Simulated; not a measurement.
# ZrBrCl: a trial structure relaxed, part 2 of 2

The task: take a trial cell of ZrBrCl to zero force and stress.

DFT PBE+D3(BJ), scalar-relativistic, plane waves, PAW. The steps go on from the part before.

## (4) Spin check on a coarse mesh

input.yaml

```yaml
crystal:
  lattice:
    - [1.6896347301, 0.9755110662, 6.7906194197]
    - [-1.6896347301, 0.9755110662, 6.7906194197]
    - [0.0, -1.9510221325, 6.7906194197]
  atoms:
    - { symbol: Zr, position: [0.761721284, 0.761721284, 0.761721284], spin: 1.0 }
    - { symbol: Br, position: [0.0003401614, 0.0003401614, 0.0003401614] }
    - { symbol: Cl, position: [0.5148878246, 0.5148878246, 0.5148878246] }
basis:
  ecutwfc: 420
kpoints:
  mp_grid: { grid: [6, 6, 6] }
hamiltonian:
  xc: pbe
  dispersion: d3bj
scf:
  occupations: { method: gaussian, width: 0.1 }
  lower_state_search: "off"
output:
  forces: true
  stress: true
  eigenvalues: true
  populations: true
magnetization:
  spin_polarized: true
```

Started as:

```console
$ dft run input.yaml --threads 1 --pin off --max-ram 2560MiB --backend cpu --events-out ev --progress --plain --runs-dir out
```

Output, cut to the lines that bear on the results:

```text
[...]
SCF converged after 17 iterations
Magnetization: 0.0000 μB (13.0000 up, 13.0000 down)
Absolute magnetization: 0.0000 μB (∫|ρ↑−ρ↓|, with the PAW one-centre terms)
Spin contamination: 0.0000 ħ² per cell (⟨S²⟩ above its minimum at these occupations)
Per-site moments (μB) at R_I (Å): [(6.843695035622965e-6, 1.0844676310072674), (4.61572190639734e-7, 1.1318968552494977), (8.991263397616629e-7, 1.0844676310072674)]
Free energy (F): -8051.647071 eV
[...]
E sigma→0 (E₀):  -8051.642941 eV
Entropy (-TS):   -0.008259 eV (-2.753 meV/atom)
Fermi energy:    9.680330 eV
[...]
--- Forces (eV/Å), atoms counted from 1 ---
  atom   1  Zr     0.00000000     0.00000000    -0.00226512
  atom   2  Br    -0.00000000     0.00000000    -0.00138540
  atom   3  Cl     0.00000000    -0.00000000     0.00365120
[...]
--- Stress (GPa, compression-positive) ---
        0.008208       0.000000       0.000000
        0.000000       0.008208      -0.000000
        0.000000      -0.000000       0.098723
  P = ⅓ Tr σ = 0.0384 GPa (0.384 kbar)
--- Band table (eV; the first three rows and the last of 64) ---
  k-point 0 ↑: bands = ["-39.8685", "-18.0504", "-17.6984", "-17.6984", "-7.8326", "-7.0968", "2.4358", "5.4646", "5.4811", "5.4811", "7.1423", "7.1423", "8.5326", "10.4053", "10.4053", "12.1305", "12.1305", "12.6197"]
[...]
--- Löwdin populations: 3 sites ---
  site symbol       q [e]    m [muB]
     0     Zr     11.6446     0.0000
     1     Br      7.0376     0.0000
     2     Cl      7.1728     0.0000
  spilling = 0.005574 (of n_electrons = 26.000000)
```

Run time: 30 s. Hardware: 1 thread of Intel Xeon at 2.50GHz (Skylake/Cascade Lake), shared host; peak memory 0.42 GiB.

Per atom:

| atom | Löwdin electrons |
| --- | --- |
| Zr1 | 11.64 |
| Br2 | 7.04 |
| Cl3 | 7.17 |

The same cell is solved with trial moments on Zr. The largest site moment that stays is 0.00 μB and the cell's total 0.00 μB. The workflow keeps spin only above 0.25 μB on a site, so the next run goes without spin.

## (5) Full relaxation

The end of the coarse run is made exact in the group found at a tolerance of 0.06 Å and reduced to its primitive cell.

input.yaml

```yaml
crystal:
  lattice:
    - [1.6896347301, 0.9755110662, 6.7906194197]
    - [-1.6896347301, 0.9755110662, 6.7906194197]
    - [0.0, -1.9510221325, 6.7906194197]
  atoms:
    - { symbol: Zr, position: [0.761721284, 0.761721284, 0.761721284] }
    - { symbol: Br, position: [0.0003401614, 0.0003401614, 0.0003401614] }
    - { symbol: Cl, position: [0.5148878246, 0.5148878246, 0.5148878246] }
basis:
  ecutwfc: 420
kpoints:
  mp_grid: { grid: [18, 18, 18] }
hamiltonian:
  xc: pbe
  dispersion: d3bj
scf:
  occupations: { method: gaussian, width: 0.1 }
output:
  forces: true
  stress: true
  eigenvalues: true
relax:
  adjacent_minimum: "off"
  f_tol: 0.01
  max_steps: 80
  cell: { stress_tol: 0.05 }
```

Started as:

```console
$ dft run input.yaml --threads 1 --pin off --max-ram 2560MiB --backend cpu --events-out ev --progress --plain --runs-dir out
```

Output:

```text
Warning: RAYON_NUM_THREADS=1 ignored (pool sized by the plan → 1); use --threads N
basis.fft_grid_basis auto: the FFT boxes are laid along the combinations [[1, 0, -1], [0, 1, -1], [0, 0, 1]] of the cell's own vectors, 3.379, 3.379 and 7.065 Å long. The dense box has 24×24×48 points. Along the cell's own vectors, as sized, it would have 48×48×48, 4.00 times as many. Of the 6 symmetry operations that the crystal satisfies within crystal.symmetry.tolerance (time reversal apart; of a slab, those that keep its plane) the dense box along the cell's own vectors carries 6, and the one as laid loses 4 of those. basis.fft_grid_basis: typed keeps the cell's own vectors: state it where this run's energies or levels are differenced outside the engine with another run's, or held beside a run that keeps those vectors.
[... 10 set-up lines as earlier in the session ...]
Crystal: 3 atoms, lattice volume = 67.156 Å³
Basis set: ecut = 420 eV, 1301 PW (Γ), FFT grids on a1−a3, a2−a3, a3, exchange–correlation on 48×48×96 points (8 copies of the dense FFT grid, shifted against one another)
Bands: 17, of which v1, the nominal top of the filled ones, is band 13 counted from 1 (12 counted from 0)
[... 2 set-up lines as earlier in the session ...]
k-points: 580 of 5832 (time reversal used)
[... 10 set-up lines as earlier in the session ...]
SCF iter   1: F=—  HF=-8051.640641 eV  |F-HF|=—  |Δ(HF+E_count)|=         —  Δρ=2.96e-3  dr2=2.20e-2  ethr=1.77e-3  ⟨swp⟩=6.1  Hψ=52482  notcnv=0
preconditioner: auto → LDOS  [metal: Δε(μ)=0.003 eV  Ē_g=9.643 eV  σ=0.100 eV  W_gap=0.01  n_scr=16 (ndim 8)  ℏωp=19.2 eV  f_vac=0.023  D(μ)=0.98/eV (n_scr^D=2)  β→1.0]
SCF iter   2: F=—  HF=-8051.639955 eV  |F-HF|=—  |Δ(HF+E_count)|=   6.86e-4  Δρ=2.04e-3  dr2=9.66e-3  ethr=8.46e-5  ⟨swp⟩=2.0  Hψ=17709  notcnv=0
SCF iter   3: F=—  HF=-8051.637984 eV  |F-HF|=—  |Δ(HF+E_count)|=   1.97e-3  Δρ=6.17e-4  dr2=5.85e-4  ethr=3.71e-5  ⟨swp⟩=2.0  Hψ=13928  notcnv=0
SCF iter   4: F=—  HF=-8051.637916 eV  |F-HF|=—  |Δ(HF+E_count)|=   6.76e-5  Δρ=1.33e-4  dr2=1.34e-5  ethr=2.25e-6  ⟨swp⟩=2.0  Hψ=13788  notcnv=0
SCF iter   5: F=—  HF=-8051.637913 eV  |F-HF|=—  |Δ(HF+E_count)|=   3.65e-6  Δρ=4.03e-5  dr2=1.06e-6  ethr=5.14e-8  ⟨swp⟩=2.0  Hψ=15012  notcnv=0
SCF iter   6: F=-8051.637913 eV  HF=-8051.637913 eV  |F-HF|=2.24e-8  |Δ(HF+E_count)|=   1.96e-7  Δρ=9.73e-6  dr2=4.65e-8  ethr=3.85e-10  ⟨swp⟩=7.2  Hψ=49707  notcnv=0
SCF 1 converged in 6 iterations: F = -8051.637913 eV  dr2 = 4.65e-8
relax step   1: F+E_penalty+E_count = -8051.63791297 eV  Δ(F+E_penalty+E_count) = +0.000e0 eV  max|allowed force component| = 5.915e-2 eV/Å  Δτ_max = 0.0000 Å  P = +0.081 GPa  Ω = 67.156 Å³  (6 SCF iters, dr2 threshold 1.00e-7 eV, accepted)
Crystal: 3 atoms, lattice volume = 67.311 Å³
Basis set: ecut = 420 eV, 1313 PW (Γ), FFT grids on a1−a3, a2−a3, a3, exchange–correlation on 48×48×96 points (8 copies of the dense FFT grid, shifted against one another)
[... 2 set-up lines as earlier in the session ...]
iter 1 solved again at ethr=2.55e-6 eV; its pass at ethr=3.10e-3 eV (dr2=6.63e-4 eV) is discarded
SCF iter   1: F=—  HF=-8051.638393 eV  |F-HF|=—  |Δ(HF+E_count)|=         —  Δρ=6.53e-4  dr2=6.83e-4  ethr=2.55e-6  ⟨swp⟩=2.8  Hψ=57509  notcnv=0
preconditioner: auto → LDOS  [metal: Δε(μ)=0.004 eV  Ē_g=9.579 eV  σ=0.100 eV  W_gap=0.02  n_scr=16 (ndim 8)  ℏωp=19.2 eV  f_vac=0.022  D(μ)=0.97/eV (n_scr^D=2)  β→1.0]
SCF iter   2: F=—  HF=-8051.638357 eV  |F-HF|=—  |Δ(HF+E_count)|=   3.57e-5  Δρ=5.60e-4  dr2=5.43e-4  ethr=2.55e-6  ⟨swp⟩=2.2  Hψ=16707  notcnv=0
SCF iter   3: F=—  HF=-8051.638221 eV  |F-HF|=—  |Δ(HF+E_count)|=   1.36e-4  Δρ=7.79e-5  dr2=6.25e-6  ethr=2.09e-6  ⟨swp⟩=2.0  Hψ=13929  notcnv=0
SCF iter   4: F=—  HF=-8051.638216 eV  |F-HF|=—  |Δ(HF+E_count)|=   4.97e-6  Δρ=2.37e-5  dr2=4.72e-7  ethr=2.41e-8  ⟨swp⟩=2.0  Hψ=15069  notcnv=0
SCF iter   5: F=-8051.638216 eV  HF=-8051.638216 eV  |F-HF|=3.77e-9  |Δ(HF+E_count)|=   5.11e-8  Δρ=7.20e-6  dr2=3.11e-8  ethr=8.52e-10  ⟨swp⟩=6.0  Hψ=48137  notcnv=0
SCF 2 converged in 5 iterations: F = -8051.638216 eV  dr2 = 3.11e-8
relax step   2: F+E_penalty+E_count = -8051.63821601 eV  Δ(F+E_penalty+E_count) = -3.030e-4 eV  max|allowed force component| = 4.379e-2 eV/Å  Δτ_max = 0.0075 Å  P = +0.087 GPa  Ω = 67.311 Å³  energy of the carried Pulay correction = -1.527e-5 eV  (5 SCF iters, dr2 threshold 2.22e-7 eV, accepted)
Crystal: 3 atoms, lattice volume = 67.462 Å³
Basis set: ecut = 420 eV, 1325 PW (Γ), FFT grids on a1−a3, a2−a3, a3, exchange–correlation on 48×48×96 points (8 copies of the dense FFT grid, shifted against one another)
iter 1 solved again at ethr=1.82e-6 eV; its pass at ethr=3.10e-3 eV (dr2=4.74e-4 eV) is discarded
SCF iter   1: F=—  HF=-8051.638386 eV  |F-HF|=—  |Δ(HF+E_count)|=         —  Δρ=3.48e-4  dr2=4.74e-4  ethr=1.82e-6  ⟨swp⟩=1.0  Hψ=47173  notcnv=0
preconditioner: auto → LDOS  [metal: Δε(μ)=0.005 eV  Ē_g=9.577 eV  σ=0.100 eV  W_gap=0.03  n_scr=16 (ndim 8)  ℏωp=19.2 eV  f_vac=0.022  D(μ)=0.98/eV (n_scr^D=2)  β→1.0]
SCF iter   2: F=—  HF=-8051.638362 eV  |F-HF|=—  |Δ(HF+E_count)|=   2.38e-5  Δρ=3.70e-4  dr2=3.27e-4  ethr=1.82e-6  ⟨swp⟩=2.0  Hψ=13944  notcnv=0
SCF iter   3: F=—  HF=-8051.638285 eV  |F-HF|=—  |Δ(HF+E_count)|=   7.76e-5  Δρ=4.32e-5  dr2=8.55e-7  ethr=1.26e-6  ⟨swp⟩=2.0  Hψ=13923  notcnv=0
SCF iter   4: F=—  HF=-8051.638282 eV  |F-HF|=—  |Δ(HF+E_count)|=   2.43e-6  Δρ=1.20e-5  dr2=9.65e-8  ethr=4.61e-10  ⟨swp⟩=6.8  Hψ=49786  notcnv=0
SCF iter   5: F=-8051.638282 eV  HF=-8051.638282 eV  |F-HF|=6.65e-9  |Δ(HF+E_count)|=   1.50e-8  Δρ=4.13e-6  dr2=1.31e-8  ethr=3.71e-10  ⟨swp⟩=3.0  Hψ=37839  notcnv=0
SCF 3 converged in 5 iterations: F = -8051.638282 eV  dr2 = 1.31e-8
relax step   3: F+E_penalty+E_count = -8051.63828236 eV  Δ(F+E_penalty+E_count) = -6.635e-5 eV  max|allowed force component| = 8.420e-3 eV/Å  Δτ_max = 0.0029 Å  P = -0.007 GPa  Ω = 67.462 Å³  energy of the carried Pulay correction = -3.000e-5 eV  (5 SCF iters, dr2 threshold 1.20e-7 eV, accepted)
[... 1 set-up line as earlier in the session ...]
iter 1 solved again at ethr=1.98e-7 eV; its pass at ethr=3.10e-3 eV (dr2=5.15e-5 eV) is discarded
SCF iter   1: F=—  HF=-8051.638317 eV  |F-HF|=—  |Δ(HF+E_count)|=         —  Δρ=1.14e-5  dr2=1.64e-8  ethr=1.98e-7  ⟨swp⟩=3.6  Hψ=83849  notcnv=0
eigensolver tolerance schedule: the retry pair's looser diagonalisation over-reported the residual by 3134.31 of it (diagonalisation noise at 0.25 of the residual, at the tolerance the schedule requests for it); recorded, not acted on — ethr = c·dr2/N_el stays at c = 1.0e-1
preconditioner: auto → LDOS  [metal: Δε(μ)=0.007 eV  Ē_g=9.569 eV  σ=0.100 eV  W_gap=0.04  n_scr=16 (ndim 8)  ℏωp=19.2 eV  f_vac=0.022  D(μ)=0.98/eV (n_scr^D=2)  β→1.0]
SCF iter   2: F=—  HF=-8051.638314 eV  |F-HF|=—  |Δ(HF+E_count)|=   2.36e-6  Δρ=3.34e-6  dr2=1.14e-8  ethr=6.32e-11  ⟨swp⟩=3.0  Hψ=23173  notcnv=0
SCF iter   3: F=—  HF=-8051.638314 eV  |F-HF|=—  |Δ(HF+E_count)|=   1.12e-8  Δρ=1.13e-6  dr2=2.83e-10  ethr=4.37e-11  ⟨swp⟩=2.1  Hψ=16553  notcnv=0
SCF iter   4: F=-8051.638314 eV  HF=-8051.638314 eV  |F-HF|=1.82e-12  |Δ(HF+E_count)|=   7.25e-9  Δρ=1.98e-7  dr2=2.78e-11  ethr=1.00e-12  ⟨swp⟩=5.4  Hψ=56911  notcnv=0
SCF 4 converged in 4 iterations: F = -8051.638314 eV  dr2 = 2.78e-11
relax step   4: F+E_penalty+E_count = -8051.63831435 eV  Δ(F+E_penalty+E_count) = -3.199e-5 eV  max|allowed force component| = 8.484e-3 eV/Å  Δτ_max = 0.0000 Å  P = -0.007 GPa  Ω = 67.462 Å³  stress off target by 3.59e-2 GPa  SCF on the basis re-selected at this cell (its energy is not comparable with the rows above)  (4 SCF iters)
basis re-selected at this cell: Δ(F+E_penalty+E_count) = -3.199e-5 eV, ΔP = +0.000 GPa vs the last step (what re-selecting the basis moved, of the pressure what is left beyond the Pulay correction that the steps carried, after the strain that the cell walked since its last selection, with what the two solves' SCF thresholds leave and, on support functions, any second-order correction that the steps lacked; it is no measure of the basis error at this ecutwfc). This SCF's stress stands 3.59e-2 GPa from its target on what of the cell is left free (relax.cell.stress_tol is 5.00e-2 GPa) and its largest allowed force component is 8.48e-3 eV/Å (relax.f_tol is 1.00e-2 eV/Å): within both
SCF converged after 4 iterations
Free energy (F): -8051.638314 eV
Harris-Foulkes:  -8051.638314 eV  (|F-HF|=1.82e-12)
Internal energy: -8051.633409 eV  (E = F + TS)
E sigma→0 (E₀):  -8051.635862 eV
Entropy (-TS):   -0.004905 eV (-1.635 meV/atom)
Fermi energy:    9.764485 eV
--- Per-component energies (eV) ---
  E_band       = -144.428781
  E_kinetic    = 630.883834
  E_local      = -1436.158141  (includes V_loc(G=0)·N_el)
  E_nonlocal   = 179.132269
  E_hartree    = 494.509082
  E_xc         = -534.589035
  E_vxc        = -418.477346  (∫ρ·V_xc dr)
  E_paw        = -5860.089666  (= ΣΔE_a)
  E_vpaw       = -88.827638  (= ΣTr[D̂ρ^β])
  E_aug_tail   = 0.000114  (compensation charges beyond the density's cutoff)
  E_ewald      = -1524.292704
  E_disp       = -1.029163  (pairwise vdW)
  E_smearing   = -0.004905  (= −TS)
  E_closure    = 0.000000  (closes the sum)
  Σ components = -8051.638314   (vs F -8051.638314, Δ=0.00e0)
--- Forces (eV/Å), atoms counted from 1 ---
  atom   1  Zr     0.00000000    -0.00000000     0.00633572
  atom   2  Br    -0.00000000     0.00000000    -0.00848207
  atom   3  Cl     0.00000000    -0.00000000     0.00215156
  max |Σ_I F_I| component: 5.21e-6 eV/Å
--- Stress (GPa, compression-positive) ---
       -0.028761       0.000000       0.000000
        0.000000      -0.028761      -0.000000
        0.000000      -0.000000       0.035852
  P = ⅓ Tr σ = -0.0072 GPa (-0.072 kbar)
--- Band table (eV; the first three rows and the last of 580) ---
  k-point 0: bands = ["-39.9423", "-18.1363", "-17.7634", "-17.7634", "-7.8788", "-7.1667", "2.3943", "5.3727", "5.4503", "5.4503", "7.0780", "7.0780", "8.4488", "10.3427", "10.3427", "12.0612", "12.0612"]
  k-point 1: bands = ["-39.9407", "-18.1322", "-17.7799", "-17.7670", "-7.8520", "-7.1566", "2.4448", "5.1883", "5.4386", "5.5127", "6.8759", "7.0335", "8.5005", "10.2787", "10.4037", "12.0445", "12.0829"]
  k-point 2: bands = ["-39.9362", "-18.1205", "-17.8270", "-17.7770", "-7.7750", "-7.1259", "2.5899", "4.8864", "5.4016", "5.4657", "6.3676", "6.9163", "8.6351", "10.1227", "10.5785", "12.0278", "12.1435"]
  k-point 579: bands = ["-39.9423", "-18.1367", "-17.7635", "-17.7635", "-7.7092", "-7.3659", "3.2378", "3.9906", "5.4783", "5.4783", "7.0181", "7.0181", "9.0211", "10.3776", "10.3776", "12.0738", "12.0738"]
--- Relaxed structure (3 steps of the walk, 3 accepted, 1 SCFs on fresh bases) ---
  F+E_penalty+E_count = -8051.63831435 eV   max|allowed force component| = 8.484e-3 eV/Å   (the final SCF, on the basis selected at the relaxed cell)
  cell:  # Å, volume = 67.4618 Å³
    - [1.6887906687973622, 0.9750237472183254, 6.828345107549239]
    - [-1.6887906687973622, 0.9750237472183254, 6.828345107549239]
    - [1.3066605144871792e-18, -1.9500474944869286, 6.82834510754206]
  atoms:
    - { symbol: Zr, position: [0.7615652703761024, 0.7615652703761024, 0.7615652703761026] }
    - { symbol: Br, position: [0.0007654788887459402, 0.0007654788887459401, 0.0007654788887459402] }
    - { symbol: Cl, position: [0.5146185207351518, 0.5146185207351518, 0.5146185207351519] }
```

Wall time 9.2 min (1 thread of Intel Xeon at 2.50GHz (Skylake/Cascade Lake), shared host); peak memory 1 GiB.

The steps of the relaxation:

```
step  E - E(step 1) (eV/cell)  largest force component (eV/Å)  pressure (GPa)  volume (Å³)
   1                   0.0000                          0.0592            0.08        67.16
   2                  -0.0003                          0.0438            0.09        67.31
   3                  -0.0004                          0.0084           -0.01        67.46
   4                  -0.0004                          0.0085           -0.01        67.46
```

Step 1 is the start. Step 4 repeats the geometry before it on a plane-wave basis chosen anew for that cell, so its energy need not be comparable with the rows above.

Lengths and angles in the start's conventional setting:

|  | before | after | change |
| --- | --- | --- | --- |
| a (Å) | 3.379 | 3.378 | 0.0 % |
| b (Å) | 3.379 | 3.378 | 0.0 % |
| c (Å) | 20.372 | 20.485 | +0.6 % |
| volume (Å³/atom) | 22.39 | 22.49 | +0.5 % |
| shortest distance (Å) | 2.629 | 2.633 | +0.2 % |
| space group (0.01 Å) | R3m | R3m | same |

Forces and stress were held to the start's 6 operations: a distortion of lower symmetry was not tested.

## (6) Changed: hubbard.sites [{species: Zr, l: d, u_eff: 5.0}], hubbard.double_counting fll, preconditioner ldos

input.yaml

```yaml
crystal:
  lattice:
    - [1.6887906688, 0.9750237472, 6.8283451075]
    - [-1.6887906688, 0.9750237472, 6.8283451075]
    - [0.0, -1.9500474945, 6.8283451075]
  atoms:
    - { symbol: Zr, position: [0.7615652704, 0.7615652704, 0.7615652704] }
    - { symbol: Br, position: [0.0007654789, 0.0007654789, 0.0007654789] }
    - { symbol: Cl, position: [0.5146185207, 0.5146185207, 0.5146185207] }
basis:
  ecutwfc: 420
kpoints:
  mp_grid: { grid: [18, 18, 18] }
hamiltonian:
  xc: pbe
  dispersion: d3bj
  hubbard: { sites: [{ species: Zr, l: d, u_eff: 5.0 }], double_counting: fll }
scf:
  occupations: { method: gaussian, width: 0.1 }
  mixing: { preconditioner: ldos }
output:
  forces: true
  eigenvalues: true
  stress: true
```

Started as:

```console
$ dft run input.yaml --threads 1 --pin off --max-ram 2560MiB --backend cpu --events-out ev --progress --plain --runs-dir out
```

Output, cut to the lines that bear on the results:

```text
Warning: RAYON_NUM_THREADS=1 ignored (pool sized by the plan → 1); use --threads N
[...]
Zr: projections on atomic orbitals take those of the free atom [Ar 3d10] 4s2 4p6 4d2 5s2, of charge +0.00 (hamiltonian.pseudopotentials.projection_atoms); the dataset's partial waves leave at most 4.4e-6 of an orbital's norm unspanned inside its sphere
Br: projections on atomic orbitals take those of the free atom [Ar 3d10] 4s2 4p5, of charge +0.00 (hamiltonian.pseudopotentials.projection_atoms); the dataset's partial waves leave at most 2.8e-6 of an orbital's norm unspanned inside its sphere
Cl: projections on atomic orbitals take those of the free atom [Ne] 3s2 3p5, of charge +0.00 (hamiltonian.pseudopotentials.projection_atoms); the dataset's partial waves leave at most 2.1e-7 of an orbital's norm unspanned inside its sphere
[...]
[... 1 set-up line as earlier in the session ...]
[...]
SCF iter  12: F=-8046.496655 eV  HF=-8046.496655 eV  |F-HF|=9.20e-9  |Δ(HF+E_count)|=   1.07e-6  Δρ=6.13e-6  dr2=1.97e-8  ethr=3.85e-10  ⟨swp⟩=5.4  Hψ=55095  notcnv=0
[...]
SCF converged after 12 iterations
Free energy (F): -8046.496655 eV
[...]
E sigma→0 (E₀):  -8046.494144 eV
Entropy (-TS):   -0.005022 eV (-1.674 meV/atom)
Fermi energy:    10.154495 eV
[...]
--- Forces (eV/Å), atoms counted from 1 ---
  atom   1  Zr     0.00000000    -0.00000000     0.02942951
  atom   2  Br     0.00000000     0.00000000    -0.41685632
  atom   3  Cl    -0.00000000    -0.00000000     0.38734630
[...]
--- Stress (GPa, compression-positive) ---
        4.287503       0.000000       0.000000
        0.000000       4.287503       0.000000
        0.000000       0.000000       3.598447
  P = ⅓ Tr σ = 4.0578 GPa (40.578 kbar)
--- Band table (eV; the first three rows and the last of 580) ---
  k-point 0: bands = ["-40.4714", "-18.4569", "-18.3543", "-18.3543", "-7.7302", "-6.9871", "2.3517", "5.4968", "5.7359", "5.7359", "7.3181", "7.3181", "8.0780", "10.9371", "10.9371", "12.4945", "13.0740"]
[...]
Occupation matrices written to <dir>
```

Wall time 4.2 min (1 thread of Intel Xeon at 2.50GHz (Skylake/Cascade Lake), shared host); peak memory 1.4 GiB.

| run | ending | energy change | pressure (GPa) | gap (eV) | force (eV/Å) | cycles | time |
| --- | --- | --- | --- | --- | --- | --- | --- |
| step 5 | converged | 0 | 0.0 | 0.00 | 0.01 | - | 9.2 min |
| variant | converged | +1.71 eV/atom (Hubbard term changed: no physical gain or loss) | 4.1 | 0.00 | 0.42 | 12 | 4.2 min |

Changing the Hubbard U, double counting of the Hubbard term and mixing moves the energy by +1.71 eV/atom, and the pressure goes from 0.0 to 4.1 GPa and the largest force goes from 0.01 to 0.42 eV/Å. Mixing only sets the path, so the shift comes from the other change. The U term adds an energy of its own, so the shift says nothing about which run is better.

## (7) Summary of results

This closing draws on all 2 parts. Changes of volume or cell count from the first structure of part 1.

| quantity | value |
| --- | --- |
| symmetry at the end (tolerance 0.05 Å) | space group R3m (No. 160) |
| conventional cell | a = 3.378 Å, b = 3.378 Å, c = 20.485 Å, α = 90.00°, β = 90.00°, γ = 120.00° |
| volume | 22.49 Å³/atom |
| energy over the elements (uncorrected; H, N, O, F and Cl as molecules) | -1.47 eV/atom |
| gap on the mesh | none (metal) |

In words: The space group R3m (No. 160) is kept, and the volume per atom shrinks by 4.1 % from the first guess. It lies below the elements, which doesn't yet make it stable: competing phases were not computed in this session. No finished test with a distortion of lower symmetry is shown, so the end may be a saddle point. Other magnetic orders were not searched.
